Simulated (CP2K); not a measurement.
**CBrClF2 (SMILES FC(F)(Cl)Br) at PM3**

What is the energy change on altering one bond length of CBrClF2 at PM3? 

The calculation is run with CP2K 2026.2.

9 further runs of the same task are left out: 6 that didn't finish, 3 set aside as unsound or not needed.

## 1. The molecule

CBrClF2 has 5 atoms, charge 0, and is taken as a singlet. SMILES: `FC(F)(Cl)Br`. Geometry: relaxed at PBE0-D4/def2-TZVP.

Bond lengths: F1–C2 1.325 Å, C2–F3 1.325 Å, C2–Cl4 1.755 Å, C2–Br5 1.936 Å. Angles: F1–C2–F3 108.1°, F1–C2–Cl4 109.5°, F1–C2–Br5 109.1°, F3–C2–Cl4 109.5°, F3–C2–Br5 109.1°, Cl4–C2–Br5 111.6°.

## 2. The energy at PM3

run.inp reads:

```
&GLOBAL
    PROJECT_NAME run
    RUN_TYPE ENERGY
    PRINT_LEVEL MEDIUM
&END GLOBAL

&FORCE_EVAL
    METHOD QUICKSTEP
    &DFT
        &QS
            METHOD PM3
            EPS_DEFAULT 1.0E-10
            &SE
                &COULOMB
                    CUTOFF [angstrom] 50
                    RC_RANGE [angstrom] 0
                &END COULOMB
                &EXCHANGE
                    CUTOFF [angstrom] 50
                    RC_RANGE [angstrom] 0
                &END EXCHANGE
            &END SE
        &END QS
        &POISSON
            PERIODIC NONE
            POISSON_SOLVER ANALYTIC
        &END POISSON
        &SCF
            SCF_GUESS ATOMIC
            EPS_SCF 1.0E-06
            MAX_SCF 150
            ADDED_MOS 2
            &DIAGONALIZATION
                ALGORITHM STANDARD
            &END DIAGONALIZATION
            &MIXING
                METHOD DIRECT_P_MIXING
                ALPHA 0.4
            &END MIXING
        &END SCF
        &PRINT
            &MOMENTS
                PERIODIC F
                REFERENCE COM
                MAX_MOMENT 1
            &END MOMENTS
            &MO ON
                ENERGIES T
                OCCUPATION_NUMBERS T
                NDIGITS 6
                &EACH
                    QS_SCF 0
                &END EACH
                ADD_LAST NUMERIC
            &END MO
            &HIRSHFELD OFF
            &END HIRSHFELD
        &END PRINT
    &END DFT
    &SUBSYS
        &CELL
            ABC 9.9 10.6 10.3
            PERIODIC NONE
        &END CELL
        &COORD
            F     -1.109500     0.024800     0.813100
            C     -0.019800    -0.087100     0.067100
            F      0.823600    -0.897500     0.690400
            Cl    -0.444800    -0.770600    -1.492300
            Br     0.800400     1.656800    -0.119700
        &END COORD
        &TOPOLOGY
            &CENTER_COORDINATES
            &END CENTER_COORDINATES
        &END TOPOLOGY
    &END SUBSYS
&END FORCE_EVAL
```

The run is started by

```console
OMP_NUM_THREADS=1 cp2k.psmp run.inp > run.out
```

Log:

```text
CP2K| version string:                                       CP2K version 2026.2
[...]
 GLOBAL| Method name                                                        CP2K
[...]
 GLOBAL| Run type                                                         ENERGY
[...]
                             - Atoms:                                          5
[...]
                             - Spherical basis functions:                     20
[...]
 Number of electrons:                                                         32
[...]
     1 P_Mix/Diag. 0.40E+00    0.0     0.59939510       -57.9069981827 -5.79E+01
[...]
    19 DIIS/Diag.  0.36E-06    0.0     0.00000098       -61.3667706348 -1.41E-11
  *** SCF run converged in    19 steps ***
  Core-core repulsion energy [eV]:                           2325.38402087107943
  Core Hamiltonian energy [eV]:                             -2794.44786147064133
  Two-electron integral energy [eV]:                        -2401.62182236312401
  Electronic energy [eV]:                                   -3995.25877265220333
  Total energy [eV]:                                        -1669.87475178112368
  Atomic reference energy [eV]:                              1665.46456825248833
  Heat of formation [kcal/mol]:                              -101.70125626732076
[...]
 SE_DIPOLE| Moment [Debye]         -0.04125254      -0.18565415       0.74283591
 SE_DIPOLE| Derivative [a.u.]       0.00000000       0.00000000       0.00000000
 ENERGY| Total FORCE_EVAL ( QS ) energy [hartree]            -61.366770634812276
[...]
```

Run time: 0.26 s. Hardware: 1 thread of Arm Neoverse V1, shared host.

## 3. The distorted shape

molecule.inp reads:

```
&GLOBAL
  PROJECT molecule
  RUN_TYPE ENERGY
  PRINT_LEVEL MEDIUM
&END GLOBAL

&FORCE_EVAL
  METHOD Quickstep
  &DFT
    &QS
      METHOD PM3
      EPS_DEFAULT 1.0E-10
      &SE
        &COULOMB
          CUTOFF [angstrom] 50
          RC_RANGE [angstrom] 0
        &END COULOMB
        &EXCHANGE
          CUTOFF [angstrom] 50
          RC_RANGE [angstrom] 0
        &END EXCHANGE
      &END SE
    &END QS
    &POISSON
      PERIODIC NONE
      POISSON_SOLVER ANALYTIC
    &END POISSON
    &SCF
      SCF_GUESS ATOMIC
      EPS_SCF 1.0E-06
      MAX_SCF 150
      ADDED_MOS 2
      &DIAGONALIZATION
        ALGORITHM STANDARD
      &END DIAGONALIZATION
      &MIXING
        METHOD DIRECT_P_MIXING
        ALPHA 0.4
      &END MIXING
    &END SCF
    &PRINT
      &MOMENTS
        PERIODIC F
        REFERENCE COM
        MAX_MOMENT 1
      &END MOMENTS
      &MO ON
        ENERGIES T
        OCCUPATION_NUMBERS T
        NDIGITS 6
        &EACH
          QS_SCF 0
        &END EACH
        ADD_LAST NUMERIC
      &END MO
      &HIRSHFELD OFF
      &END HIRSHFELD
    &END PRINT
  &END DFT
  &SUBSYS
    &CELL
      ABC 10.3 10.6 10.5
      PERIODIC NONE
    &END CELL
    &COORD
      F     -1.436393     0.058368     1.036888
      C     -0.019800    -0.087100     0.067100
      F      0.823600    -0.897500     0.690400
      Cl    -0.444800    -0.770600    -1.492300
      Br     0.800400     1.656800    -0.119700
    &END COORD
    &TOPOLOGY
      &CENTER_COORDINATES
      &END CENTER_COORDINATES
    &END TOPOLOGY
  &END SUBSYS
&END FORCE_EVAL
```

The run is started by

```console
OMP_NUM_THREADS=1 cp2k.psmp molecule.inp > molecule.out
```

Log:

```text
CP2K| version string:                                       CP2K version 2026.2
[...]
 GLOBAL| Method name                                                        CP2K
[...]
 GLOBAL| Run type                                                         ENERGY
[...]
                             - Atoms:                                          5
[...]
                             - Spherical basis functions:                     20
[...]
 Number of electrons:                                                         32
[...]
     1 P_Mix/Diag. 0.40E+00    0.0     0.62669311       -58.1340054887 -5.81E+01
[...]
    20 DIIS/Diag.  0.24E-06    0.0     0.00000050       -61.2875088207 -3.72E-12
  *** SCF run converged in    20 steps ***
  Core-core repulsion energy [eV]:                           2215.95369874505604
  Core Hamiltonian energy [eV]:                             -2791.29138816779596
  Two-electron integral energy [eV]:                        -2184.76047742000992
  Electronic energy [eV]:                                   -3883.67162687780092
  Total energy [eV]:                                        -1667.71792813274465
  Atomic reference energy [eV]:                              1665.46456825248833
  Heat of formation [kcal/mol]:                               -51.96371741821059
[...]
 SE_DIPOLE| Moment [Debye]         -1.18532858      -0.19561098       1.62214277
 SE_DIPOLE| Derivative [a.u.]       0.00000000       0.00000000       0.00000000
 ENERGY| Total FORCE_EVAL ( QS ) energy [hartree]            -61.287508820721946
[...]
```

It took 0.28 s on 1 thread of Arm Neoverse V1, shared host.

## 4. Results

At PM3:

```
                                                         quantity            value
                                        first shape: total energy     -61.36677 Eh
                                       first shape: dipole moment           0.77 D
                                         first shape: HOMO energy        -11.47 eV
                                         first shape: LUMO energy         -1.86 eV
                                       first shape: HOMO–LUMO gap          9.61 eV
                                   first shape: heat of formation  -101.7 kcal/mol
                                    distorted shape: total energy     -61.28751 Eh
                                   distorted shape: dipole moment           2.02 D
                                     distorted shape: HOMO energy        -11.60 eV
                                     distorted shape: LUMO energy         -2.12 eV
                                   distorted shape: HOMO–LUMO gap          9.47 eV
                               distorted shape: heat of formation   -52.0 kcal/mol
energy change with the F1–C2 bond stretched from 1.325 to 1.723 Å         2.157 eV
```

With the F1–C2 bond stretched from 1.325 to 1.723 Å the energy rises by 2.16 eV (208 kJ/mol). The first shape isn't relaxed at this level, so the change isn't measured from a minimum.
